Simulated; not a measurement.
# Ta2Ni3Ge: one candidate of a structure search, part 3 of 3

The task: take a trial cell of Ta2Ni3Ge to zero force and stress.

DFT PBE, scalar-relativistic, plane waves, PAW. Earlier steps stand in the parts before.

## 4. Full relaxation

The end of the coarse run is made exact in the group found at a tolerance of 0.06 Å and reduced to its primitive cell. The moments had died out, so spin is switched off.

input.yaml

```yaml
crystal:
  lattice:
    - [4.6008731437, 0.0, 0.0]
    - [-2.3004365718, 3.984473022, 0.0]
    - [0.0, 0.0, 7.7336069556]
  atoms:
    - { symbol: Ta, position: [0.0, 0.0, 0.3301507859] }
    - { symbol: Ta, position: [0.0, 0.0, 0.6698492141] }
    - { symbol: Ni, position: [0.5, 0.0, 0.5] }
    - { symbol: Ni, position: [0.0, 0.5, 0.5] }
    - { symbol: Ni, position: [0.5, 0.5, 0.5] }
    - { symbol: Ge, position: [0.0, 0.0, 0.0] }
basis:
  ecutwfc: 420
kpoints:
  mp_grid: { grid: [12, 12, 6] }
hamiltonian:
  xc: pbe
scf:
  occupations: { method: gaussian, width: 0.1 }
output:
  forces: true
  stress: true
  eigenvalues: true
relax:
  adjacent_minimum: "off"
  f_tol: 0.01
  max_steps: 80
  cell: { stress_tol: 0.05 }
```

The run is started by

```bash
dft run input.yaml --threads 1 --pin off --max-ram 2560MiB --backend cpu --events-out ev --progress --plain --runs-dir out
```

What it wrote:

```text
Warning: RAYON_NUM_THREADS=1 ignored (pool sized by the plan → 1); use --threads N
Engine: dft, x86_64-unknown-linux-gnu
Pseudopotentials: kind: paw
Pseudopotential: Ta, paw, valence charge 13, recommended cutoff 420 eV (normal), Ta.paw
Pseudopotential: Ni, paw, valence charge 18, recommended cutoff 420 eV (normal), Ni.paw
Pseudopotential: Ge, paw, valence charge 14, recommended cutoff 420 eV (normal), Ge.paw
Functional definition: PBE
  parameter kappa = 0.804
  parameter beta = 0.06672455060314922
  exchange = pbe_x(kappa = kappa, mu = beta*pi^2/3)
  correlation = pbe_c(beta = beta)
Crystal: 6 atoms, lattice volume = 141.773 Å³
Basis set: ecut = 420 eV, 2791 PW (Γ), exchange–correlation on 64×64×108 points (8 copies of the dense FFT grid, shifted against one another)
Bands: 57, of which v1, the nominal top of the filled ones, is band 47 counted from 1 (46 counted from 0)
Symmetry: 24 space group operations
Space group: P6/mmm (ITA 191), of the structure as read, at distance tolerance 5.2e-5 Å
k-points: 76 of 864
Non-local potential: Ta, projectors of the file, l = 0: 3, l = 1: 2, l = 2: 2, l = 3: 1
Non-local potential: Ni, projectors of the file, l = 0: 3, l = 1: 2, l = 2: 3, l = 3: 1
Non-local potential: Ge, projectors of the file, l = 0: 2, l = 1: 2, l = 2: 3, l = 3: 1
PAW form: soft (Blöchl's): semilocal exchange-correlation on the pseudo side does not see the compensation charge
PAW one-centre angular grid: Ta, 590 points (default); XC on 64 Gauss nodes
PAW one-centre angular grid: Ni, 590 points (default); XC on 64 Gauss nodes
PAW one-centre angular grid: Ge, 590 points (default); XC on 64 Gauss nodes
Initial density: superposition of atomic densities (neutral atoms: chi_scale 0, normalization atom), corrected by the library's trained network
Initial wavefunctions: pseudopotential atomic-orbital guess
Functional: x = pbe(κ = 0.804, μ = 0.2195149727645171), c = pbe(β = 0.06672455060314922)
SCF iter   1: F=—  HF=-41673.999003 eV  |F-HF|=—  |Δ(HF+E_count)|=         —  Δρ=1.07e-2  dr2=6.02e-1  ethr=1.77e-3  ⟨swp⟩=6.2  Hψ=15218  notcnv=0
preconditioner: auto → LDOS  [metal: Δε(μ)=0.004 eV  Ē_g=8.371 eV  σ=0.100 eV  W_gap=0.02  n_scr=36 (ndim 8)  ℏωp=22.9 eV  f_vac=0.211  D(μ)=5.09/eV (n_scr^D=36)  β→1.0]
SCF iter   2: F=—  HF=-41673.960040 eV  |F-HF|=—  |Δ(HF+E_count)|=   3.90e-2  Δρ=7.28e-3  dr2=1.04e-1  ethr=6.40e-4  ⟨swp⟩=2.2  Hψ=6048  notcnv=0  defer=185
SCF iter   3: F=—  HF=-41673.950480 eV  |F-HF|=—  |Δ(HF+E_count)|=   9.56e-3  Δρ=4.33e-3  dr2=2.40e-2  ethr=1.11e-4  ⟨swp⟩=2.0  Hψ=7033  notcnv=0  defer=185
SCF iter   4: F=—  HF=-41673.946558 eV  |F-HF|=—  |Δ(HF+E_count)|=   3.92e-3  Δρ=1.56e-3  dr2=3.31e-3  ethr=2.55e-5  ⟨swp⟩=2.0  Hψ=6456  notcnv=0  defer=185
SCF iter   5: F=—  HF=-41673.946427 eV  |F-HF|=—  |Δ(HF+E_count)|=   1.32e-4  Δρ=3.15e-4  dr2=1.10e-4  ethr=3.52e-6  ⟨swp⟩=1.3  Hψ=4227  notcnv=0  defer=185
SCF iter   6: F=—  HF=-41673.946454 eV  |F-HF|=—  |Δ(HF+E_count)|=   2.75e-5  Δρ=9.93e-5  dr2=1.27e-5  ethr=1.17e-7  ⟨swp⟩=2.0  Hψ=6965  notcnv=0  defer=185
SCF iter   7: F=—  HF=-41673.946468 eV  |F-HF|=—  |Δ(HF+E_count)|=   1.37e-5  Δρ=4.49e-5  dr2=2.40e-6  ethr=1.35e-8  ⟨swp⟩=2.0  Hψ=6259  notcnv=0  defer=152
SCF iter   8: F=—  HF=-41673.946468 eV  |F-HF|=—  |Δ(HF+E_count)|=   6.45e-7  Δρ=1.25e-5  dr2=2.72e-7  ethr=2.56e-9  ⟨swp⟩=2.1  Hψ=6043  notcnv=0  defer=152
SCF iter   9: F=-41673.946468 eV  HF=-41673.946468 eV  |F-HF|=4.64e-8  |Δ(HF+E_count)|=   6.23e-8  Δρ=4.00e-6  dr2=4.09e-8  ethr=1.06e-10  ⟨swp⟩=11.1  Hψ=18647  notcnv=0
SCF 1 converged in 9 iterations: F = -41673.946468 eV  dr2 = 4.09e-8
relax step   1: F+E_penalty+E_count = -41673.94646843 eV  Δ(F+E_penalty+E_count) = +0.000e0 eV  max|allowed force component| = 2.757e-1 eV/Å  Δτ_max = 0.0000 Å  P = -0.332 GPa  Ω = 141.773 Å³  (9 SCF iters, dr2 threshold 1.00e-7 eV, accepted)
Crystal: 6 atoms, lattice volume = 140.752 Å³
Basis set: ecut = 420 eV, 2779 PW (Γ), exchange–correlation on 64×64×108 points (8 copies of the dense FFT grid, shifted against one another)
Initial density: handed on by an earlier stage of this run
Initial wavefunctions: those handed on with the density
iter 1 solved again at ethr=1.90e-4 eV; its pass at ethr=3.10e-3 eV (dr2=1.79e-1 eV) is discarded
SCF iter   1: F=—  HF=-41673.979285 eV  |F-HF|=—  |Δ(HF+E_count)|=         —  Δρ=6.00e-3  dr2=1.78e-1  ethr=1.90e-4  ⟨swp⟩=1.0  Hψ=17765  notcnv=0
preconditioner: auto → LDOS  [metal: Δε(μ)=0.017 eV  Ē_g=8.342 eV  σ=0.100 eV  W_gap=0.09  n_scr=36 (ndim 8)  ℏωp=23.0 eV  f_vac=0.211  D(μ)=7.07/eV (n_scr^D=66)  β→1.0]
SCF iter   2: F=—  HF=-41673.968824 eV  |F-HF|=—  |Δ(HF+E_count)|=   1.05e-2  Δρ=3.81e-3  dr2=4.34e-2  ethr=1.90e-4  ⟨swp⟩=2.0  Hψ=7193  notcnv=0
SCF iter   3: F=—  HF=-41673.962399 eV  |F-HF|=—  |Δ(HF+E_count)|=   6.42e-3  Δρ=6.55e-4  dr2=2.37e-3  ethr=4.62e-5  ⟨swp⟩=2.0  Hψ=6758  notcnv=0
SCF iter   4: F=—  HF=-41673.962140 eV  |F-HF|=—  |Δ(HF+E_count)|=   2.60e-4  Δρ=5.00e-4  dr2=2.82e-4  ethr=2.52e-6  ⟨swp⟩=2.0  Hψ=7815  notcnv=0
SCF iter   5: F=—  HF=-41673.962129 eV  |F-HF|=—  |Δ(HF+E_count)|=   1.11e-5  Δρ=2.85e-4  dr2=8.39e-5  ethr=3.00e-7  ⟨swp⟩=2.0  Hψ=5710  notcnv=0
SCF iter   6: F=—  HF=-41673.962129 eV  |F-HF|=—  |Δ(HF+E_count)|=   6.76e-7  Δρ=1.51e-4  dr2=2.59e-5  ethr=8.92e-8  ⟨swp⟩=1.0  Hψ=4175  notcnv=0
SCF iter   7: F=—  HF=-41673.962129 eV  |F-HF|=—  |Δ(HF+E_count)|=   3.70e-7  Δρ=4.25e-5  dr2=2.10e-6  ethr=2.76e-8  ⟨swp⟩=1.0  Hψ=4177  notcnv=0
SCF iter   8: F=-41673.962129 eV  HF=-41673.962129 eV  |F-HF|=4.87e-10  |Δ(HF+E_count)|=   8.33e-8  Δρ=6.20e-6  dr2=4.14e-8  ethr=6.38e-10  ⟨swp⟩=8.4  Hψ=18396  notcnv=0
SCF 2 converged in 8 iterations: F = -41673.962129 eV  dr2 = 4.14e-8
relax step   2: F+E_penalty+E_count = -41673.96212890 eV  Δ(F+E_penalty+E_count) = -1.566e-2 eV  max|allowed force component| = 6.411e-2 eV/Å  Δτ_max = 0.0164 Å  P = +0.804 GPa  Ω = 140.752 Å³  energy of the carried Pulay correction = +2.248e-4 eV  (8 SCF iters, dr2 threshold 6.00e-7 eV, accepted)
Crystal: 6 atoms, lattice volume = 141.955 Å³
iter 1 solved again at ethr=1.82e-6 eV; its pass at ethr=3.10e-3 eV (dr2=1.71e-3 eV) is discarded
SCF iter   1: F=—  HF=-41673.965454 eV  |F-HF|=—  |Δ(HF+E_count)|=         —  Δρ=6.46e-4  dr2=1.59e-3  ethr=1.82e-6  ⟨swp⟩=2.9  Hψ=19656  notcnv=0
preconditioner: auto → LDOS  [metal: Δε(μ)=0.005 eV  Ē_g=8.336 eV  σ=0.100 eV  W_gap=0.03  n_scr=36 (ndim 8)  ℏωp=22.9 eV  f_vac=0.215  D(μ)=6.57/eV (n_scr^D=54)  β→1.0]
SCF iter   2: F=—  HF=-41673.965406 eV  |F-HF|=—  |Δ(HF+E_count)|=   4.83e-5  Δρ=1.06e-3  dr2=1.02e-3  ethr=1.69e-6  ⟨swp⟩=2.0  Hψ=5931  notcnv=0
SCF iter   3: F=—  HF=-41673.965234 eV  |F-HF|=—  |Δ(HF+E_count)|=   1.72e-4  Δρ=6.87e-4  dr2=4.68e-4  ethr=1.09e-6  ⟨swp⟩=2.0  Hψ=5920  notcnv=0
SCF iter   4: F=—  HF=-41673.965215 eV  |F-HF|=—  |Δ(HF+E_count)|=   1.83e-5  Δρ=1.99e-4  dr2=4.14e-5  ethr=4.98e-7  ⟨swp⟩=1.0  Hψ=4332  notcnv=0
SCF iter   5: F=—  HF=-41673.965214 eV  |F-HF|=—  |Δ(HF+E_count)|=   1.69e-6  Δρ=2.16e-5  dr2=1.31e-6  ethr=4.40e-8  ⟨swp⟩=2.0  Hψ=5349  notcnv=0
SCF iter   6: F=—  HF=-41673.965214 eV  |F-HF|=—  |Δ(HF+E_count)|=   2.37e-7  Δρ=3.50e-5  dr2=1.58e-6  ethr=6.38e-10  ⟨swp⟩=6.0  Hψ=18342  notcnv=0
SCF iter   7: F=-41673.965214 eV  HF=-41673.965214 eV  |F-HF|=1.34e-8  |Δ(HF+E_count)|=   5.22e-8  Δρ=3.17e-6  dr2=2.46e-8  ethr=6.38e-10  ⟨swp⟩=3.1  Hψ=16027  notcnv=0
SCF 3 converged in 7 iterations: F = -41673.965214 eV  dr2 = 2.46e-8
relax step   3: F+E_penalty+E_count = -41673.96521389 eV  Δ(F+E_penalty+E_count) = -3.085e-3 eV  max|allowed force component| = 6.941e-3 eV/Å  Δτ_max = 0.0023 Å  P = +0.032 GPa  Ω = 141.955 Å³  energy of the carried Pulay correction = -3.989e-5 eV  (7 SCF iters, dr2 threshold 6.00e-7 eV, accepted)
Initial wavefunctions: pseudopotential atomic-orbital guess (no wavefunctions were taken with the density)
iter 1 solved again at ethr=4.80e-7 eV; its pass at ethr=3.10e-3 eV (dr2=4.51e-4 eV) is discarded
SCF iter   1: F=—  HF=-41673.960219 eV  |F-HF|=—  |Δ(HF+E_count)|=         —  Δρ=3.24e-4  dr2=1.20e-5  ethr=4.80e-7  ⟨swp⟩=3.8  Hψ=27156  notcnv=0
preconditioner: auto → LDOS  [metal: Δε(μ)=0.005 eV  Ē_g=8.337 eV  σ=0.100 eV  W_gap=0.03  n_scr=36 (ndim 8)  ℏωp=22.9 eV  f_vac=0.214  D(μ)=6.60/eV (n_scr^D=54)  β→1.0]
SCF iter   2: F=—  HF=-41673.965363 eV  |F-HF|=—  |Δ(HF+E_count)|=   5.14e-3  Δρ=6.26e-5  dr2=9.52e-6  ethr=1.28e-8  ⟨swp⟩=3.0  Hψ=8518  notcnv=0
SCF iter   3: F=—  HF=-41673.965358 eV  |F-HF|=—  |Δ(HF+E_count)|=   4.97e-6  Δρ=2.14e-5  dr2=8.07e-7  ethr=1.01e-8  ⟨swp⟩=1.8  Hψ=4568  notcnv=0
SCF iter   4: F=—  HF=-41673.965365 eV  |F-HF|=—  |Δ(HF+E_count)|=   7.84e-6  Δρ=3.18e-5  dr2=1.08e-6  ethr=8.59e-10  ⟨swp⟩=2.0  Hψ=5945  notcnv=0
SCF iter   5: F=—  HF=-41673.965366 eV  |F-HF|=—  |Δ(HF+E_count)|=   6.49e-7  Δρ=1.30e-5  dr2=1.87e-7  ethr=8.59e-10  ⟨swp⟩=2.0  Hψ=5995  notcnv=0
SCF iter   6: F=—  HF=-41673.965366 eV  |F-HF|=—  |Δ(HF+E_count)|=   4.07e-9  Δρ=5.19e-6  dr2=3.84e-8  ethr=1.98e-10  ⟨swp⟩=2.9  Hψ=6610  notcnv=0
SCF iter   7: F=—  HF=-41673.965366 eV  |F-HF|=—  |Δ(HF+E_count)|=   2.65e-9  Δρ=1.31e-6  dr2=1.85e-9  ethr=4.09e-11  ⟨swp⟩=2.0  Hψ=4710  notcnv=0
SCF iter   8: F=—  HF=-41673.965366 eV  |F-HF|=—  |Δ(HF+E_count)|=  6.40e-10  Δρ=2.79e-7  dr2=1.35e-10  ethr=1.97e-12  ⟨swp⟩=2.0  Hψ=6035  notcnv=0
SCF iter   9: F=-41673.965366 eV  HF=-41673.965366 eV  |F-HF|=1.46e-11  |Δ(HF+E_count)|=  1.46e-11  Δρ=8.55e-8  dr2=5.80e-12  ethr=1.00e-12  ⟨swp⟩=4.5  Hψ=15449  notcnv=0
SCF 4 converged in 9 iterations: F = -41673.965366 eV  dr2 = 5.80e-12
relax step   4: F+E_penalty+E_count = -41673.96536608 eV  Δ(F+E_penalty+E_count) = -1.522e-4 eV  max|allowed force component| = 6.854e-3 eV/Å  Δτ_max = 0.0000 Å  P = +0.032 GPa  Ω = 141.955 Å³  stress off target by 4.72e-2 GPa  SCF on the basis re-selected at this cell (its energy is not comparable with the rows above)  (9 SCF iters)
basis re-selected at this cell: Δ(F+E_penalty+E_count) = -1.522e-4 eV, ΔP = +0.000 GPa vs the last step (what re-selecting the basis moved, of the pressure what is left beyond the Pulay correction that the steps carried, after the strain that the cell walked since its last selection, with what the two solves' SCF thresholds leave and, on support functions, any second-order correction that the steps lacked; it is no measure of the basis error at this ecutwfc). This SCF's stress stands 4.72e-2 GPa from its target on what of the cell is left free (relax.cell.stress_tol is 5.00e-2 GPa) and its largest allowed force component is 6.85e-3 eV/Å (relax.f_tol is 1.00e-2 eV/Å): within both
SCF converged after 9 iterations
Free energy (F): -41673.965366 eV
Harris-Foulkes:  -41673.965366 eV  (|F-HF|=1.46e-11)
Internal energy: -41673.932375 eV  (E = F + TS)
E sigma→0 (E₀):  -41673.948871 eV
Entropy (-TS):   -0.032991 eV (-5.498 meV/atom)
Fermi energy:    8.833810 eV
--- Per-component energies (eV) ---
  E_band       = -1983.362155
  E_kinetic    = 1683.162932
  E_local      = -26586.292466  (includes V_loc(G=0)·N_el)
  E_nonlocal   = 2345.399763
  E_hartree    = 11734.054468
  E_xc         = -762.019876
  E_vxc        = -793.935864  (∫ρ·V_xc dr)
  E_paw        = -23693.802971  (= ΣΔE_a)
  E_vpaw       = -2099.807709  (= ΣTr[D̂ρ^β])
  E_aug_tail   = 0.001958  (compensation charges beyond the density's cutoff)
  E_ewald      = -6394.436182
  E_smearing   = -0.032991  (= −TS)
  E_closure    = 0.000000  (closes the sum)
  Σ components = -41673.965366   (vs F -41673.965366, Δ=0.00e0)
--- Forces (eV/Å), atoms counted from 1 ---
  atom   1  Ta     0.00000000    -0.00000000    -0.00685401
  atom   2  Ta     0.00000000     0.00000000     0.00685401
  atom   3  Ni     0.00000000     0.00000000     0.00000000
  atom   4  Ni     0.00000000    -0.00000000     0.00000000
  atom   5  Ni     0.00000000    -0.00000000     0.00000000
  atom   6  Ge     0.00000000     0.00000000     0.00000000
  max |Σ_I F_I| component: 1.73e-18 eV/Å
--- Stress (GPa, compression-positive) ---
        0.047179      -0.000000       0.000000
       -0.000000       0.047179      -0.000000
        0.000000      -0.000000       0.001609
  P = ⅓ Tr σ = 0.0320 GPa (0.320 kbar)
--- Band table (eV; the first three rows and the last of 76) ---
  k-point 0: bands = ["-94.5008", "-94.4582", "-94.4582", "-59.6695", "-59.5780", "-55.1126", "-55.1126", "-55.0960", "-54.9685", "-54.7890", "-54.7890", "-54.6675", "-54.6313", "-54.6313", "-26.5917", "-26.2145", "-26.2145", "-26.0912", "-26.0912", "-25.5721", "-15.1687", "-15.1687", "-15.0950", "-15.0919", "-15.0919", "0.4792", "2.2004", "4.5797", "4.6718", "4.6718", "5.6316", "5.7614", "5.7797", "6.1865", "6.1865", "6.6027", "6.6027", "7.0572", "7.0572", "7.5628", "7.5628", "7.6962", "7.7016", "8.2030", "8.2030", "8.9409", "8.9844", "9.1275", "9.1275", "10.2444", "10.2444", "10.3218", "10.3218", "10.7900", "10.9985", "10.9985", "13.5098"]
  k-point 1: bands = ["-94.5009", "-94.4582", "-94.4582", "-59.6695", "-59.5780", "-55.1126", "-55.1126", "-55.0960", "-54.9685", "-54.7890", "-54.7890", "-54.6675", "-54.6313", "-54.6313", "-26.5903", "-26.2145", "-26.2145", "-26.0912", "-26.0912", "-25.5739", "-15.1687", "-15.1687", "-15.0941", "-15.0919", "-15.0919", "0.5681", "2.0802", "4.5003", "4.6720", "4.6720", "5.6809", "5.7796", "5.8366", "6.1857", "6.1857", "6.6365", "6.6365", "7.0580", "7.0580", "7.3621", "7.5630", "7.5630", "7.7016", "8.2023", "8.2023", "8.9409", "9.1214", "9.1214", "9.4347", "9.8861", "9.8861", "10.2485", "10.2485", "10.7916", "11.5655", "11.5655", "13.7450"]
  k-point 2: bands = ["-94.5008", "-94.4582", "-94.4582", "-59.6694", "-59.5780", "-55.1126", "-55.1126", "-55.0960", "-54.9685", "-54.7890", "-54.7890", "-54.6675", "-54.6313", "-54.6313", "-26.5876", "-26.2146", "-26.2146", "-26.0911", "-26.0911", "-25.5773", "-15.1687", "-15.1687", "-15.0924", "-15.0919", "-15.0919", "0.8092", "1.7721", "4.3800", "4.6724", "4.6724", "5.7168", "5.7795", "6.0740", "6.1842", "6.1842", "6.7098", "6.7098", "6.8668", "7.0595", "7.0595", "7.5633", "7.5633", "7.7016", "8.2004", "8.2004", "8.9409", "9.1092", "9.1092", "9.4268", "9.4268", "10.1632", "10.2565", "10.2565", "10.7948", "12.4334", "12.4334", "14.1871"]
  k-point 75: bands = ["-94.4795", "-94.4795", "-94.4582", "-59.6705", "-59.5777", "-55.0883", "-55.0476", "-55.0476", "-54.9365", "-54.9365", "-54.8122", "-54.6498", "-54.6498", "-54.6311", "-26.5807", "-26.2234", "-26.2234", "-26.0905", "-26.0905", "-25.5797", "-15.1683", "-15.1683", "-15.0921", "-15.0921", "-15.0912", "1.3892", "3.9339", "4.0144", "4.0144", "5.5803", "5.7039", "5.7039", "5.8063", "5.9998", "5.9998", "6.4702", "6.4702", "6.8615", "6.9368", "6.9368", "7.1314", "7.1314", "7.4146", "7.9354", "7.9354", "7.9871", "8.4768", "9.2121", "9.2121", "10.1628", "10.1628", "10.7579", "10.7579", "10.7852", "10.8983", "12.6435", "12.6435"]
--- Relaxed structure (3 steps of the walk, 3 accepted, 1 SCFs on fresh bases) ---
  F+E_penalty+E_count = -41673.96536608 eV   max|allowed force component| = 6.854e-3 eV/Å   (the final SCF, on the basis selected at the relaxed cell)
  cell:  # Å, volume = 141.9549 Å³
    - [4.632397821405317, -2.9065298081653524e-11, 1.1329004177825291e-34]
    - [-2.316198910677487, 4.011774193787226, -5.7173330529432245e-34]
    - [0.0, -9.52146068481662e-34, 7.638497417902409]
  atoms:
    - { symbol: Ta, position: [-5.07190909339333e-35, -1.0741305807173036e-35, 0.33256304234580897] }
    - { symbol: Ta, position: [2.122362613133253e-34, -4.2965223225684664e-35, 0.6674369576541912] }
    - { symbol: Ni, position: [0.5000000000000001, 4.038969021421088e-28, 0.5] }
    - { symbol: Ni, position: [2.7755575615628914e-17, 0.49999999999999994, 0.5] }
    - { symbol: Ni, position: [0.5, 0.49999999999999994, 0.5] }
    - { symbol: Ge, position: [-2.4016882241125677e-34, -2.6853264518754e-35, 7.476991809626738e-20] }
```

It took 3.2 min on 1 thread of Intel Xeon at 2.70GHz, shared host; peak memory 0.76 GiB.

The steps of the relaxation:

```csv
step,energy from step 1 (eV/cell),largest force component (eV/Å),pressure (GPa),volume (Å³)
1,0.0000,0.2757,-0.33,141.77
2,-0.0157,0.0641,0.80,140.75
3,-0.0187,0.0069,0.03,141.95
4,-0.0189,0.0069,0.03,141.95
```

Step 1 is the start. Step 4 repeats the geometry before it on a plane-wave basis chosen anew for that cell, so its energy need not be comparable with the rows above.

|  | before | after | change |
| --- | --- | --- | --- |
| a (Å) | 4.601 | 4.632 | +0.7 % |
| b (Å) | 4.601 | 4.632 | +0.7 % |
| c (Å) | 7.734 | 7.638 | -1.2 % |
| volume (Å³/atom) | 23.63 | 23.66 | +0.1 % |
| shortest distance (Å) | 2.300 | 2.316 | +0.7 % |
| space group (0.01 Å) | P6/mmm | P6/mmm | same |

The run keeps the 24 symmetry operations of the start, so it could not have lowered the symmetry.

## 5. The same system, input altered

input.yaml

```yaml
crystal:
  lattice:
    - [4.6323978214, 0.0, 0.0]
    - [-2.3161989107, 4.0117741938, 0.0]
    - [0.0, 0.0, 7.6384974179]
  atoms:
    - { symbol: Ta, position: [0.0, 0.0, 0.3325630423] }
    - { symbol: Ta, position: [0.0, 0.0, 0.6674369577] }
    - { symbol: Ni, position: [0.5, 0.0, 0.5] }
    - { symbol: Ni, position: [0.0, 0.5, 0.5] }
    - { symbol: Ni, position: [0.5, 0.5, 0.5] }
    - { symbol: Ge, position: [0.0, 0.0, 0.0] }
basis:
  ecutwfc: 420
kpoints:
  mp_grid: { grid: [12, 12, 6] }
hamiltonian:
  xc: pbe
scf:
  occupations: { method: fixed }
  max_iter: 80
output:
  forces: true
  eigenvalues: true
  stress: true
```

The run is started by

```bash
dft run input.yaml --threads 1 --pin off --max-ram 2560MiB --backend cpu --events-out ev --progress --plain --runs-dir out
```

What it wrote, cut to the lines that bear on the results:

```text
Warning: RAYON_NUM_THREADS=1 ignored (pool sized by the plan → 1); use --threads N
[...]
Pseudopotentials: kind: paw
Pseudopotential: Ta, paw, valence charge 13, recommended cutoff 420 eV (normal), Ta.paw
Pseudopotential: Ni, paw, valence charge 18, recommended cutoff 420 eV (normal), Ni.paw
Pseudopotential: Ge, paw, valence charge 14, recommended cutoff 420 eV (normal), Ge.paw
Functional definition: PBE
[...]
Crystal: 6 atoms, lattice volume = 141.955 Å³
Basis set: ecut = 420 eV, 2779 PW (Γ), exchange–correlation on 64×64×108 points (8 copies of the dense FFT grid, shifted against one another)
[...]
WARN: a fill by count may have filled part of one level: at k-index 2 the highest filled band, 9.113655 eV, and the lowest empty band, 9.113655 eV, stand 1.776e-15 eV apart, within the solve's uncertainty, 3.162e-4 eV. If they are one level, whatever splits it, however little, can move [...]
Fermi energy:    9.155350 eV
[...]
--- Forces (eV/Å), atoms counted from 1 ---
  atom   1  Ta     0.00000000    -0.00000000    -0.07838000
  atom   2  Ta     0.00000000     0.00000000     0.07838000
  atom   3  Ni    -0.00000000     0.00000000     0.00000000
  atom   4  Ni     0.00000000    -0.00000000     0.00000000
  atom   5  Ni    -0.00000000    -0.00000000     0.00000000
  atom   6  Ge    -0.00000000    -0.00000000     0.00000000
[...]
--- Stress (GPa, compression-positive) ---
        0.202788       0.000000       0.000000
       -0.000000       0.202788       0.000000
        0.000000       0.000000      -0.338097
  P = ⅓ Tr σ = 0.0225 GPa (0.225 kbar)
--- Band table (eV; the first three rows and the last of 76) ---
[...]
```

Run time: 60 s. Hardware: 1 thread of Intel Xeon at 2.70GHz, shared host; peak memory 0.71 GiB.

## 6. Checking the result

This run ends as converged, with warnings (band overlap at count, metallic iterate, unresolved pair at count). Its log warns: «a fill by count may have filled part of one level: at k-index 2 the highest filled band, 9.113655 eV, and the lowest empty band, 9.113655 eV, stand 1.776e-15 eV apart ...»

The suspect setting: scf.occupations.method is fixed; scf.occupations.width is missing. What could go wrong: fixed occupations where they can't hold. It still converged here, which does not make the setting sound.

To undo it: set scf.occupations.method to gaussian and scf.occupations.width to 0.1.

| run | ending | energy change | pressure (GPa) | gap (eV) | force (eV/Å) | cycles | time |
| --- | --- | --- | --- | --- | --- | --- | --- |
| step 4 | converged | 0 | 0.0 | 0.00 | 0.01 | - | 3.2 min |
| altered | converged | +12.5 meV/atom (σ→0) | 0.0 | 0.00 | 0.08 | 14 | 60 s |

Changing the smearing moves the energy by +12.5 meV/atom (σ→0 values), and the largest force goes from 0.01 to 0.08 eV/Å.

## 7. What came out

What follows sums up all 3 parts. Changes of volume or cell count from the first structure of part 1.

| quantity | value |
| --- | --- |
| symmetry at the end (tolerance 0.05 Å) | space group P6/mmm (No. 191) |
| conventional cell | a = 4.632 Å, b = 4.632 Å, c = 7.638 Å, α = 90.00°, β = 90.00°, γ = 120.00° |
| volume | 23.66 Å³/atom |
| energy over the elements | +0.78 eV/atom |
| gap on the mesh | none (metal) |

**Reading.** The space group P6/mmm (No. 191) is kept, and the volume per atom grows by 43.4 % from the first guess. With a positive formation energy it can't be a ground state. No finished test with a distortion of lower symmetry is shown, so the end may be a saddle point. The runs treat Ta without spin-orbit coupling. A spin-polarised run here lost its starting moments, which speaks against magnetism, though one start doesn't rule it out. Other magnetic orders were not searched.
